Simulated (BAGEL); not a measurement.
# ScF3 (SMILES [F][Sc]([F])[F]) at HF/6-31G(d) (density fitting with qzvpp-jkfit, spherical functions)

What is the energy change on altering one bond length of ScF3 at HF/6-31G* (density fitting with qzvpp-jkfit, spherical functions)? 

The results are computed with BAGEL 1.2.2.

2 further runs of the same task are left out: 1 that didn't finish, 1 set aside as unsound or not needed.

### 1 The molecule

ScF3: 4 atoms, total charge 0, spin state singlet. SMILES: `[F][Sc]([F])[F]`. Geometry: relaxed at PBE0-D4/def2-TZVP.

Bond lengths: F1–Sc2 1.838 Å, Sc2–F3 1.838 Å, Sc2–F4 1.838 Å. Angles: F1–Sc2–F3 120.0°, F1–Sc2–F4 120.0°, F3–Sc2–F4 120.0°.

### 2 The energy at HF/6-31G(d) (density fitting with qzvpp-jkfit, spherical functions)

calc.json reads:

```json
{ "bagel": [

{
  "title": "molecule",
  "basis": "6-31gs.json",
  "df_basis": "qzvpp-jkfit",
  "angstrom": true,
  "geometry": [
    { "atom": "F", "xyz": [    0.863200,    0.327000,    1.588200 ] },
    { "atom": "Sc", "xyz": [    0.014000,   -0.014900,   -0.005100 ] },
    { "atom": "F", "xyz": [   -0.169100,   -1.745500,   -0.595100 ] },
    { "atom": "F", "xyz": [   -0.652500,    1.373000,   -1.008300 ] }
  ]
},
{
  "title": "hf"
},
{
  "title": "print",
  "file": "orbitals.molden",
  "orbitals": true
}

]}
```

The basis set 6-31G* is read from a file made from the Basis Set Exchange's data (not shown).

Started as:

```sh
$ BAGEL_NUM_THREADS=1 BAGEL calc.json > calc.out
```

Output:

```text
* using 1 threads per process

  ===============================================================
  ===============================================================

  *** Geometry ***

  { "atom" : "F", "xyz" : [      1.631212,      0.617940,      3.001263 ] },
  { "atom" : "Sc", "xyz" : [      0.026456,     -0.028157,     -0.009638 ] },
  { "atom" : "F", "xyz" : [     -0.319553,     -3.298517,     -1.124576 ] },
  { "atom" : "F", "xyz" : [     -1.233046,      2.594594,     -1.905411 ] },

  Number of auxiliary basis functions:      495

  Since a DF basis is specified, we compute 2- and 3-index integrals:
    o Being stored without compression. Storage requirement is 0.023 GB

  Number of basis functions:       76
  Number of electrons      :       48

    * METHOD: MOLECULE                             0.22

  *** RHF ***

  === Nuclear Repulsion ===
   203.6832280645

      * DIIS with orbital gradients will be used.

  === RHF iteration (6-31gs.json) ===
      0      -1057.88557101          0.02903321           0.06
      1      -1058.06519901          0.02385123           0.06
      2      -1058.28884611          0.00064520           0.06
      3      -1058.28917315          0.00016749           0.06
      4      -1058.28920225          0.00004382           0.06
      5      -1058.28920498          0.00000965           0.06
      6      -1058.28920513          0.00000228           0.06
      7      -1058.28920513          0.00000052           0.06
      8      -1058.28920514          0.00000020           0.06
      9      -1058.28920514          0.00000003           0.06
     10      -1058.28920514          0.00000000           0.06
    * SCF iteration converged.

    * Permanent dipole moment:
           (   -0.000536,    -0.000843,     0.000092) a.u.

    * METHOD: HF                                   0.80

    * METHOD: PRINT                                0.01

  ===============================================================
```

Run time: 1.2 s. Hardware: 1 thread of Arm Neoverse V2, shared host; peak memory 0.11 GiB.

### 3 The distorted shape, same level

hf.json reads:

```json
{ "bagel" : [

{
  "title" : "molecule",
  "basis" : "6-31gs.json",
  "df_basis" : "qzvpp-jkfit",
  "angstrom" : true,
  "geometry" : [
    { "atom" : "F", "xyz" : [       1.287779,       0.497941,       2.384810 ] },
    { "atom" : "Sc", "xyz" : [       0.014000,      -0.014900,      -0.005100 ] },
    { "atom" : "F", "xyz" : [      -0.169100,      -1.745500,      -0.595100 ] },
    { "atom" : "F", "xyz" : [      -0.652500,       1.373000,      -1.008300 ] }
  ]
},

{ "title" : "hf" },

{ "title" : "print", "file" : "orbitals.molden", "orbitals" : true }

]}
```

The basis set 6-31G* is read from a file made from the Basis Set Exchange's data (not shown).

Started as:

```sh
$ BAGEL_NUM_THREADS=1 BAGEL hf.json > hf.out
```

Output:

```text
* using 1 threads per process

  ===============================================================
  ===============================================================

  *** Geometry ***

  { "atom" : "F", "xyz" : [      2.433550,      0.940972,      4.506638 ] },
  { "atom" : "Sc", "xyz" : [      0.026456,     -0.028157,     -0.009638 ] },
  { "atom" : "F", "xyz" : [     -0.319553,     -3.298517,     -1.124576 ] },
  { "atom" : "F", "xyz" : [     -1.233046,      2.594594,     -1.905411 ] },

  Number of auxiliary basis functions:      495

  Since a DF basis is specified, we compute 2- and 3-index integrals:
    o Being stored without compression. Storage requirement is 0.023 GB

  Number of basis functions:       76
  Number of electrons      :       48

    * METHOD: MOLECULE                             0.22

  *** RHF ***

  === Nuclear Repulsion ===
   180.0125112545

      * DIIS with orbital gradients will be used.

  === RHF iteration (6-31gs.json) ===
      0      -1057.69061605          0.02965334           0.05
      1      -1057.80707456          0.02889069           0.05
      2      -1058.15930648          0.00131520           0.05
      3      -1058.16049717          0.00061914           0.05
      4      -1058.16077026          0.00023848           0.05
      5      -1058.16084264          0.00008138           0.05
      6      -1058.16085652          0.00002236           0.05
      7      -1058.16085760          0.00000381           0.05
      8      -1058.16085763          0.00000113           0.05
      9      -1058.16085763          0.00000056           0.05
     10      -1058.16085763          0.00000018           0.05
     11      -1058.16085763          0.00000007           0.05
     12      -1058.16085763          0.00000003           0.05
     13      -1058.16085763          0.00000001           0.05
    * SCF iteration converged.

    * Permanent dipole moment:
           (    0.895104,     0.359800,     1.680465) a.u.

    * METHOD: HF                                   0.90

    * METHOD: PRINT                                0.01

  ===============================================================
```

Wall time 1.3 s (1 thread of Arm Neoverse V2, shared host); peak memory 0.11 GiB.

### 4 Outcome

Level: HF/6-31G* (density fitting with qzvpp-jkfit, spherical functions).

| quantity | value |
| --- | --- |
| first shape: total energy | -1058.28921 Eh |
| first shape: dipole moment | 0.00 D |
| first shape: HOMO energy | -15.96 eV |
| first shape: LUMO energy | 0.59 eV |
| first shape: HOMO–LUMO gap | 16.55 eV |
| distorted shape: total energy | -1058.16086 Eh |
| distorted shape: dipole moment | 4.93 D |
| distorted shape: HOMO energy | -11.58 eV |
| distorted shape: LUMO energy | -0.58 eV |
| distorted shape: HOMO–LUMO gap | 10.99 eV |
| energy change with the F1–Sc2 bond stretched from 1.838 to 2.756 Å | 3.493 eV |

What this shows: With the F1–Sc2 bond stretched from 1.838 to 2.756 Å the energy rises by 3.49 eV (81 kcal/mol). The first shape isn't relaxed at this level, so the change isn't measured from a minimum.
